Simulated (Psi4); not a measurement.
# HF/STO-3G run of AlCNClOF (SMILES O=C=[N][Al]([F])[Cl]), part 2 of 2

Psi4 1.11.

## (3) The triplet: a single-point energy at UHF/STO-3G

Contents of calclfno_ase.py:

```python
import numpy as np
from ase.calculators.psi4 import Psi4
from ase import Atoms

a = Atoms(['O', 'C', 'N', 'Al', 'F', 'Cl'], positions=[
    [-1.726000, -0.301300, 2.353900],
    [-1.034500, -0.244700, 1.421600],
    [-0.321400, -0.196300, 0.461800],
    [0.694800, 0.033100, -0.933400],
    [1.379200, -1.268200, -1.642400],
    [1.050000, 1.913400, -1.707800],
])
calc = Psi4(atoms=a, method='scf', basis='STO-3G', memory='2200MB', num_threads=1, charge=0, multiplicity=3, label='calc', reference='uhf')
calc.psi4.set_options({'puream': True, 'e_convergence': 1e-09, 'd_convergence': 1e-08, 'scf_type': 'pk', 'maxiter': 100})
a.calc = calc

print(f'energy: {a.get_potential_energy():.6f} eV')
```

On the command line:

```sh
$ python calclfno_ase.py
```

calc.dat:

```text
=> Loading Basis Set <=

    Name: STO-3G
    Role: ORBITAL
    Keyword: BASIS

         ---------------------------------------------------------
                                   SCF
                              UHF Reference
                        1 Threads,   2098 MiB Core
         ---------------------------------------------------------

  ==> Geometry <==

    Molecular point group: c1
    Full point group: C1

    Geometry (in Angstrom), charge = 0, multiplicity = 3:

       Center              X                  Y                   Z               Mass
    ------------   -----------------  -----------------  -----------------  -----------------
         O           -2.028121408990    -0.571370064009     2.800687639259    15.994914619570
         C           -1.336621408990    -0.514770064009     1.868387639259    12.000000000000
         N           -0.623521408990    -0.466370064009     0.908587639259    14.003074004430
         AL           0.392678591010    -0.236970064009    -0.486612360741    26.981538530000
         F            1.077078591010    -1.538270064009    -1.195612360741    18.998403162730
         CL           0.747878591010     1.643329935991    -1.261012360741    34.968852682000

  Running in c1 symmetry.

  Rotational constants: A =      0.13278  B =      0.03903  C =      0.03016 [cm^-1]
  Rotational constants: A =   3980.69711  B =   1170.14690  C =    904.31794 [MHz]
  Nuclear repulsion =  298.716656571062970

  Charge       = 0
  Multiplicity = 3
  Electrons    = 60
  Nalpha       = 31
  Nbeta        = 29

  ==> Algorithm <==

  SCF Algorithm Type is PK.
  DIIS enabled.
  MOM disabled.
  Fractional occupation disabled.
  Guess Type is SAD.
  Energy threshold   = 1.00e-09
  Density threshold  = 1.00e-08
  Integral threshold = 1.00e-12

  ==> Primary Basis <==

  Basis Set: STO-3G
    Blend: STO-3G
    Number of shells: 22
    Number of basis functions: 38
    Number of Cartesian functions: 38
    Spherical Harmonics?: true
    Max angular momentum: 1

  ==> Integral Setup <==

  Using in-core PK algorithm.
   Calculation information:
      Number of atoms:                   6
      Number of AO shells:              22
      Number of primitives:             66
      Number of atomic orbitals:        38
      Number of basis functions:        38

      Integral cutoff                 1.00e-12
      Number of threads:                 1

  Performing in-core PK
  Using 549822 doubles for integral storage.
  We computed 21067 shell quartets total.
  Whereas there are 32131 unique shell quartets.

  ==> DiskJK: Disk-Based J/K Matrices <==

    J tasked:                  Yes
    K tasked:                  Yes
    wK tasked:                  No
    Memory [MiB]:             1573
    Schwarz Cutoff:          1E-12

  Minimum eigenvalue in the overlap matrix is 1.5940229599E-01.
  Reciprocal condition number of the overlap matrix is 8.0351019543E-02.
    Using symmetric orthogonalization.

  ==> Pre-Iterations <==

  SCF Guess: Superposition of Atomic Densities via on-the-fly atomic UHF (no occupation information).

   -------------------------
    Irrep   Nso     Nmo
   -------------------------
     A         38      38
   -------------------------
    Total      38      38
   -------------------------

  ==> Iterations <==

                        Total Energy        Delta E     RMS |[F,P]|

   @UHF iter SAD:  -953.99001572095585   -9.53990e+02   0.00000e+00
   @UHF iter   1:  -956.40616538331153   -2.41615e+00   1.07813e-02 ADIIS/DIIS
   @UHF iter   2:  -956.54315881113325   -1.36993e-01   5.35879e-03 ADIIS/DIIS
   @UHF iter   3:  -956.57110651066591   -2.79477e-02   1.69007e-03 ADIIS/DIIS
   @UHF iter   4:  -956.57812399811712   -7.01749e-03   9.81266e-04 ADIIS/DIIS
   @UHF iter   5:  -956.58155717420186   -3.43318e-03   4.61715e-04 ADIIS/DIIS
   @UHF iter   6:  -956.58264365673540   -1.08648e-03   2.27250e-04 ADIIS/DIIS
   @UHF iter   7:  -956.58294631267074   -3.02656e-04   9.11981e-05 DIIS
   @UHF iter   8:  -956.58299665363302   -5.03410e-05   3.59167e-05 DIIS
   @UHF iter   9:  -956.58300388975852   -7.23613e-06   1.37311e-05 DIIS
   @UHF iter  10:  -956.58300487444274   -9.84684e-07   4.22773e-06 DIIS
   @UHF iter  11:  -956.58300495342348   -7.89807e-08   1.35987e-06 DIIS
   @UHF iter  12:  -956.58300496257846   -9.15497e-09   5.44500e-07 DIIS
   @UHF iter  13:  -956.58300496415336   -1.57490e-09   1.98125e-07 DIIS
   @UHF iter  14:  -956.58300496436652   -2.13163e-10   1.10681e-07 DIIS
   @UHF iter  15:  -956.58300496445349   -8.69704e-11   9.79269e-08 DIIS
   @UHF iter  16:  -956.58300496451443   -6.09361e-11   9.76875e-08 DIIS
   @UHF iter  17:  -956.58300496451420    2.27374e-13   9.76909e-08 DIIS
   @UHF iter  18:  -956.58300496441598    9.82254e-11   9.55792e-08 DIIS
   @UHF iter  19:  -956.58300496378331    6.32667e-10   7.85929e-08 DIIS
   @UHF iter  20:  -956.58300496292736    8.55948e-10   4.00614e-08 DIIS
   @UHF iter  21:  -956.58300496282232    1.05047e-10   2.20437e-08 DIIS
   @UHF iter  22:  -956.58300496282334   -1.02318e-12   1.95749e-08 DIIS
   @UHF iter  23:  -956.58300496282686   -3.52429e-12   1.87526e-08 DIIS
   @UHF iter  24:  -956.58300496284028   -1.34150e-11   1.66156e-08 DIIS
   @UHF iter  25:  -956.58300496286483   -2.45564e-11   1.21021e-08 DIIS
   @UHF iter  26:  -956.58300496288177   -1.69393e-11   6.32793e-09 DIIS
  Energy and wave function converged.

  ==> Post-Iterations <==

   @Spin Contamination Metric:   1.476854139E-01
   @S^2 Expected:                2.000000000E+00
   @S^2 Observed:                2.147685414E+00
   @S   Expected:                1.000000000E+00
   @S   Observed:                1.000000000E+00

    Orbital Energies [Eh]
    ---------------------

    Alpha Occupied:

       1A   -103.613155     2A    -57.915118     3A    -25.826845
       4A    -20.391533     5A    -15.344346     6A    -11.067733
       7A    -10.309393     8A     -7.752544     9A     -7.748306
      10A     -7.748020    11A     -4.837973    12A     -3.071549
      13A     -3.068912    14A     -3.066416    15A     -1.440731
      16A     -1.425575    17A     -1.190692    18A     -0.988205
      19A     -0.728416    20A     -0.649786    21A     -0.629289
      22A     -0.626992    23A     -0.499845    24A     -0.482038
      25A     -0.471948    26A     -0.444881    27A     -0.441909
      28A     -0.413209    29A     -0.390014    30A     -0.384612
      31A     -0.072140

    Alpha Virtual:

      32A      0.299866    33A      0.317450    34A      0.381492
      35A      0.556992    36A      0.650652    37A      0.728130
      38A      1.477948

    Beta Occupied:

       1A   -103.613126     2A    -57.914169     3A    -25.826710
       4A    -20.365723     5A    -15.322139     6A    -11.059960
       7A    -10.309353     8A     -7.752593     9A     -7.748106
      10A     -7.748004    11A     -4.836372    12A     -3.067958
      13A     -3.067031    14A     -3.063532    15A     -1.425138
      16A     -1.331734    17A     -1.092573    18A     -0.987445
      19A     -0.668978    20A     -0.582621    21A     -0.530883
      22A     -0.495249    23A     -0.464690    24A     -0.448593
      25A     -0.447862    26A     -0.416700    27A     -0.389343
      28A     -0.384405    29A     -0.340993

    Beta Virtual:

      30A      0.157134    31A      0.300101    32A      0.324117
      33A      0.482726    34A      0.486995    35A      0.599434
      36A      0.687367    37A      0.766410    38A      1.518186

    Final Occupation by Irrep:
              A
    DOCC [    29 ]
    SOCC [     2 ]
    NA   [    31 ]
    NB   [    29 ]

  @UHF Final Energy:  -956.58300496288177

   => Energetics <=

    Nuclear Repulsion Energy =            298.7166565710629698
    One-Electron Energy =               -1925.8552159497060075
    Two-Electron Energy =                 670.5555544157613213
    Total Energy =                       -956.5830049628817733

  UHF NO Occupations:
  HONO-2 :   29  A 1.9259814
  HONO-1 :   30  A 1.0000000
  HONO-0 :   31  A 1.0000000
  LUNO+0 :   32  A 0.0740186
  LUNO+1 :   33  A 0.0015293
  LUNO+2 :   34  A 0.0004894
  LUNO+3 :   35  A 0.0004484

Computation Completed

Properties will be evaluated at   0.000000,   0.000000,   0.000000 [a0]

Properties computed using the SCF density matrix

 Multipole Moments:

 ------------------------------------------------------------------------------------
     Multipole            Electronic (a.u.)      Nuclear  (a.u.)        Total (a.u.)
 ------------------------------------------------------------------------------------

 L = 1.  Multiply by 2.5417464519 to convert [e a0] to [Debye]
 Dipole X            :          2.0518848           -2.0728114           -0.0209266
 Dipole Y            :         -0.8129329            0.1651548           -0.6477781
 Dipole Z            :         -2.6118592            2.7443706            0.1325113
 Magnitude           :                                                    0.6615238

 ------------------------------------------------------------------------------------

	total time  =          1 seconds =       0.02 minutes
```

On the terminal:

```text
energy: -26029.949412 eV
```

Wall time 2.5 s (1 thread of Intel Xeon Platinum 8259CL at 2.50GHz (Skylake/Cascade Lake), shared host); peak memory 0.19 GiB.

## (4) Outcome

What follows sums up all 2 parts.

Level: HF/STO-3G.

| quantity | value |
| --- | --- |
| singlet: total energy | -956.78881 Eh |
| singlet: dipole moment | 1.64 D |
| singlet: HOMO energy | -8.66 eV |
| singlet: LUMO energy | 7.23 eV |
| singlet: HOMO–LUMO gap | 15.89 eV |
| singlet: largest force on an atom | 3.842 eV/Å |
| triplet: total energy | -956.58300 Eh |
| triplet: dipole moment | 1.68 D |
| triplet: HOMO energy (highest over α and β) | -1.96 eV |
| triplet: LUMO energy (lowest over α and β) | 4.28 eV |
| triplet: ⟨S²⟩ | 2.148 |
| vertical energy of the triplet above the singlet | 5.600 eV |

In words: At this shape the triplet lies 5.60 eV (540 kJ/mol) above the singlet. The largest force (singlet) is 3.84 eV/Å: too large for a shape near rest; a basis without polarisation functions on a geometry from another level can give that. In a minimal basis such a difference can be off by several eV, whatever the method. Mulliken charges (singlet) run from -0.60 on N3 to +1.31 on Al4; they depend strongly on the basis. ⟨S²⟩ (triplet) is 2.15 where a pure triplet has 2.00: the reference is spin-contaminated.
